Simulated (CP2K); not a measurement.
# B3LYP/6-31G(d) (spherical functions) run of GeH2O2 (SMILES [OH][Ge][OH])

What is the energy change on altering one bond length of GeH2O2 at B3LYP/6-31G* (spherical functions)? 

The results are computed with CP2K 2026.2.

6 further runs of the same task are left out: 6 set aside as unsound or not needed.

## Step 1: The structure to begin with

The species is GeH2O2 (5 atoms), meant as a singlet with charge 0. As SMILES, `[OH][Ge][OH]`. Geometry: relaxed at PBE0-D4/def2-TZVP. This is one conformer, not always the lowest.

Bond lengths: O1–Ge2 1.790 Å, Ge2–O3 1.790 Å, O1–H4 0.961 Å, O3–H5 0.961 Å. Angles: O1–Ge2–O3 102.4°, Ge2–O1–H4 118.8°, Ge2–O3–H5 118.8°.

## Step 2: A single-point energy at B3LYP/6-31G(d) (spherical functions)

Input file molecule.xyz:

```xyz
5

O     -1.341000    -0.099500    -0.377400
Ge    -0.316400    -0.895800     0.855300
O      1.281900    -0.142300     0.570200
H     -0.940900     0.550800    -0.961500
H      1.366400     0.513200    -0.127900
```

Input file qs.inp:

```
&GLOBAL
 PROJECT qs
 RUN_TYPE ENERGY
 PRINT_LEVEL MEDIUM
&END GLOBAL

&FORCE_EVAL
 METHOD QS
 &DFT
  BASIS_SET_FILE_NAME ./6_31gs.basis
  POTENTIAL_FILE_NAME POTENTIAL
  CHARGE 0
  MULTIPLICITY 1
  &QS
   METHOD GAPW
   EPS_DEFAULT 1.0E-10
  &END QS
  &MGRID
   CUTOFF 280
   REL_CUTOFF 50
   NGRIDS 4
  &END MGRID
  &POISSON
   PERIODIC NONE
   POISSON_SOLVER MULTIPOLE
  &END POISSON
  &SCF
   SCF_GUESS ATOMIC
   EPS_SCF 1.0E-07
   MAX_SCF 80
   ADDED_MOS 3
   &DIAGONALIZATION
    ALGORITHM STANDARD
   &END DIAGONALIZATION
   &MIXING
    METHOD DIRECT_P_MIXING
    ALPHA 0.4
   &END MIXING
  &END SCF
  &XC
   &XC_FUNCTIONAL
    &HYB_GGA_XC_B3LYP
    &END HYB_GGA_XC_B3LYP
   &END XC_FUNCTIONAL
   &HF
    FRACTION 0.2
    &SCREENING
     EPS_SCHWARZ 1.0E-10
     SCREEN_ON_INITIAL_P F
    &END SCREENING
    &INTERACTION_POTENTIAL
     POTENTIAL_TYPE COULOMB
    &END INTERACTION_POTENTIAL
    &MEMORY
     MAX_MEMORY 1050
    &END MEMORY
   &END HF
  &END XC
  &PRINT
   &MOMENTS
    PERIODIC F
    REFERENCE COM
    MAX_MOMENT 1
   &END MOMENTS
   &MO ON
    ENERGIES T
    OCCUPATION_NUMBERS T
    NDIGITS 6
    &EACH
     QS_SCF 0
    &END EACH
    ADD_LAST NUMERIC
   &END MO
   &LOWDIN ON
   &END LOWDIN
   &HIRSHFELD OFF
   &END HIRSHFELD
  &END PRINT
 &END DFT
 &SUBSYS
  &CELL
   ABC [angstrom] 9.7 8.4 8.8
   PERIODIC NONE
  &END CELL
  &TOPOLOGY
   COORD_FILE_NAME molecule.xyz
   COORD_FILE_FORMAT XYZ
   &CENTER_COORDINATES
   &END CENTER_COORDINATES
  &END TOPOLOGY
  &KIND O
   BASIS_SET 6-31Gs
   POTENTIAL ALL
   LEBEDEV_GRID 194
   RADIAL_GRID 100
  &END KIND
  &KIND Ge
   BASIS_SET 6-31Gs
   POTENTIAL ALL
   LEBEDEV_GRID 194
   RADIAL_GRID 100
  &END KIND
  &KIND H
   BASIS_SET 6-31Gs
   POTENTIAL ALL
   LEBEDEV_GRID 194
   RADIAL_GRID 100
  &END KIND
 &END SUBSYS
&END FORCE_EVAL
```

The run is started by

```sh
OMP_NUM_THREADS=1 cp2k.psmp -i qs.inp > qs.out 2>&1
```

What it wrote, shortened:

```text
CP2K| version string:                                       CP2K version 2026.2
[...]
 GLOBAL| Method name                                                        CP2K
[...]
 GLOBAL| Run type                                                         ENERGY
[...]
 DFT| Spin restricted Kohn-Sham (RKS) calculation                            RKS
 DFT| Multiplicity                                                             1
[...]
 DFT| Charge                                                                   0
[...]
 FUNCTIONAL| HYB_GGA_XC_B3LYP:
[...]
 QS| Method:                                                                GAPW
[...]
 QS| Density cutoff [a.u.]:                                                140.0
[...]
 QS| Relative density cutoff [a.u.]:                                        25.0
[...]
                             - Atoms:                                          5
[...]
                             - Spherical basis functions:                     64
[...]
 Number of electrons:                                                         50
[...]
     1 P_Mix/Diag. 0.40E+00    4.2     0.49022351     -2228.6113085973 -2.23E+03
[...]
    15 DIIS/Diag.  0.14E-06    1.0     0.00000007     -2228.4460891775 -2.27E-12
  *** SCF run converged in    15 steps ***
[...]
  Overlap energy of the core charge distribution:               0.00000198541130
  Self energy of the core charge distribution:               -683.57649721875589
  Core Hamiltonian energy:                                  -1715.44441392998624
  Hartree energy:                                             165.17167200071125
  Exchange-correlation energy:                                -17.71945623336677
  Hartree-Fock Exchange energy:                               -18.91253013506890
[...]
                     Mulliken Population Analysis
 #  Atom  Element  Kind  Atomic population                           Net charge
       1     O        1          8.683583                             -0.683583
       2     Ge       2         31.423544                              0.576456
       3     O        1          8.683654                             -0.683654
       4     H        3          0.604377                              0.395623
       5     H        3          0.604842                              0.395158
 # Total charge                             50.000000                 -0.000000
[...]
  Dipole moment [Debye]
    X=  0.5225255E+00 Y=  0.1447431E+01 Z= -0.1414335E+01  Total=      2.0900800
 ENERGY| Total FORCE_EVAL ( QS ) energy [hartree]          -2228.446089177461999
[...]
```

Wall time 19 s (1 thread of Arm Neoverse V2, shared host); peak memory 0.47 GiB.

## Step 3: The distorted shape, same level

Input file molecule.xyz:

```xyz
5

O     -1.353672    -0.197801    -0.272710
Ge    -0.329072    -0.994101     0.959990
O      1.269228    -0.240601     0.674890
H     -0.953572     0.452499    -0.856810
H      1.366400     0.513200    -0.127900
```

Input file molecule.inp:

```
&GLOBAL
   PROJECT molecule
   RUN_TYPE ENERGY
   PRINT_LEVEL MEDIUM
&END

&FORCE_EVAL
   METHOD Quickstep
   &DFT
      BASIS_SET_FILE_NAME ./6_31gs.basis
      POTENTIAL_FILE_NAME POTENTIAL
      CHARGE 0
      MULTIPLICITY 1
      &QS
         METHOD GAPW
         EPS_DEFAULT 1.0E-10
      &END
      &MGRID
         CUTOFF 280
         REL_CUTOFF 50
         NGRIDS 4
      &END
      &POISSON
         PERIODIC NONE
         POISSON_SOLVER MULTIPOLE
      &END
      &SCF
         SCF_GUESS ATOMIC
         EPS_SCF 1.0E-07
         MAX_SCF 80
         ADDED_MOS 5
         &DIAGONALIZATION
            ALGORITHM STANDARD
         &END
         &MIXING
            METHOD DIRECT_P_MIXING
            ALPHA 0.4
         &END
      &END
      &XC
         &XC_FUNCTIONAL
            &HYB_GGA_XC_B3LYP
            &END
         &END
         &HF
            FRACTION 0.2
            &SCREENING
               EPS_SCHWARZ 1.0E-10
               SCREEN_ON_INITIAL_P F
            &END
            &INTERACTION_POTENTIAL
               POTENTIAL_TYPE COULOMB
            &END
            &MEMORY
               MAX_MEMORY 1050
            &END
         &END
      &END
      &PRINT
         &MOMENTS
            PERIODIC F
            REFERENCE COM
            MAX_MOMENT 1
         &END
         &MO ON
            ENERGIES T
            OCCUPATION_NUMBERS T
            NDIGITS 6
            &EACH
               QS_SCF 0
            &END
            ADD_LAST NUMERIC
         &END
         &LOWDIN ON
         &END
         &HIRSHFELD OFF
         &END
      &END
   &END
   &SUBSYS
      &CELL
         ABC [angstrom] 9.7 8.5 8.8
         PERIODIC NONE
      &END
      &TOPOLOGY
         COORD_FILE_NAME molecule.xyz
         COORD_FILE_FORMAT XYZ
         &CENTER_COORDINATES
         &END
      &END
      &KIND O
         BASIS_SET 6-31Gs
         POTENTIAL ALL
         LEBEDEV_GRID 194
         RADIAL_GRID 100
      &END
      &KIND Ge
         BASIS_SET 6-31Gs
         POTENTIAL ALL
         LEBEDEV_GRID 194
         RADIAL_GRID 100
      &END
      &KIND H
         BASIS_SET 6-31Gs
         POTENTIAL ALL
         LEBEDEV_GRID 194
         RADIAL_GRID 100
      &END
   &END
&END
```

The run is started by

```sh
OMP_NUM_THREADS=1 cp2k.psmp -i molecule.inp -o molecule.out
```

What it wrote, shortened:

```text
CP2K| version string:                                       CP2K version 2026.2
[...]
 GLOBAL| Method name                                                        CP2K
[...]
 GLOBAL| Run type                                                         ENERGY
[...]
 DFT| Spin restricted Kohn-Sham (RKS) calculation                            RKS
 DFT| Multiplicity                                                             1
[...]
 DFT| Charge                                                                   0
[...]
 FUNCTIONAL| HYB_GGA_XC_B3LYP:
[...]
 QS| Method:                                                                GAPW
[...]
 QS| Density cutoff [a.u.]:                                                140.0
[...]
 QS| Relative density cutoff [a.u.]:                                        25.0
[...]
                             - Atoms:                                          5
[...]
                             - Spherical basis functions:                     64
[...]
 Number of electrons:                                                         50
[...]
     1 P_Mix/Diag. 0.40E+00    4.2     0.48980680     -2228.5367421746 -2.23E+03
[...]
    16 DIIS/Diag.  0.83E-07    1.0     0.00000003     -2228.4343223483  1.36E-12
  *** SCF run converged in    16 steps ***
[...]
  Overlap energy of the core charge distribution:               0.00000193508000
  Self energy of the core charge distribution:               -683.57649721875589
  Core Hamiltonian energy:                                  -1715.63607370969794
  Hartree energy:                                             165.32536095144042
  Exchange-correlation energy:                                -17.67527376342307
  Hartree-Fock Exchange energy:                               -18.89857396978611
[...]
                     Mulliken Population Analysis
 #  Atom  Element  Kind  Atomic population                           Net charge
       1     O        1          8.683589                             -0.683589
       2     Ge       2         31.419362                              0.580638
       3     O        1          8.654626                             -0.654626
       4     H        3          0.605907                              0.394093
       5     H        3          0.636516                              0.363484
 # Total charge                             50.000000                 -0.000000
[...]
 ENERGY| Total FORCE_EVAL ( QS ) energy [hartree]          -2228.434322348273781
[...]
```

Wall time 20 s (1 thread of Arm Neoverse V2, shared host); peak memory 0.47 GiB.

## Step 4: Outcome

At B3LYP/6-31G* (spherical functions):

```
                                                         quantity           value
                                        first shape: total energy  -2228.44609 Eh
                                       first shape: dipole moment          2.09 D
                                         first shape: HOMO energy        -7.58 eV
                                         first shape: LUMO energy        -1.53 eV
                                       first shape: HOMO–LUMO gap         6.05 eV
                                    distorted shape: total energy  -2228.43432 Eh
                                   distorted shape: dipole moment          2.13 D
                                     distorted shape: HOMO energy        -7.57 eV
                                     distorted shape: LUMO energy        -1.51 eV
                                   distorted shape: HOMO–LUMO gap         6.06 eV
energy change with the O3–H5 bond stretched from 0.961 to 1.105 Å        0.320 eV
```

With the O3–H5 bond stretched from 0.961 to 1.105 Å the energy rises by 0.32 eV (7.4 kcal/mol). The first shape isn't relaxed at this level, so the change isn't measured from a minimum.
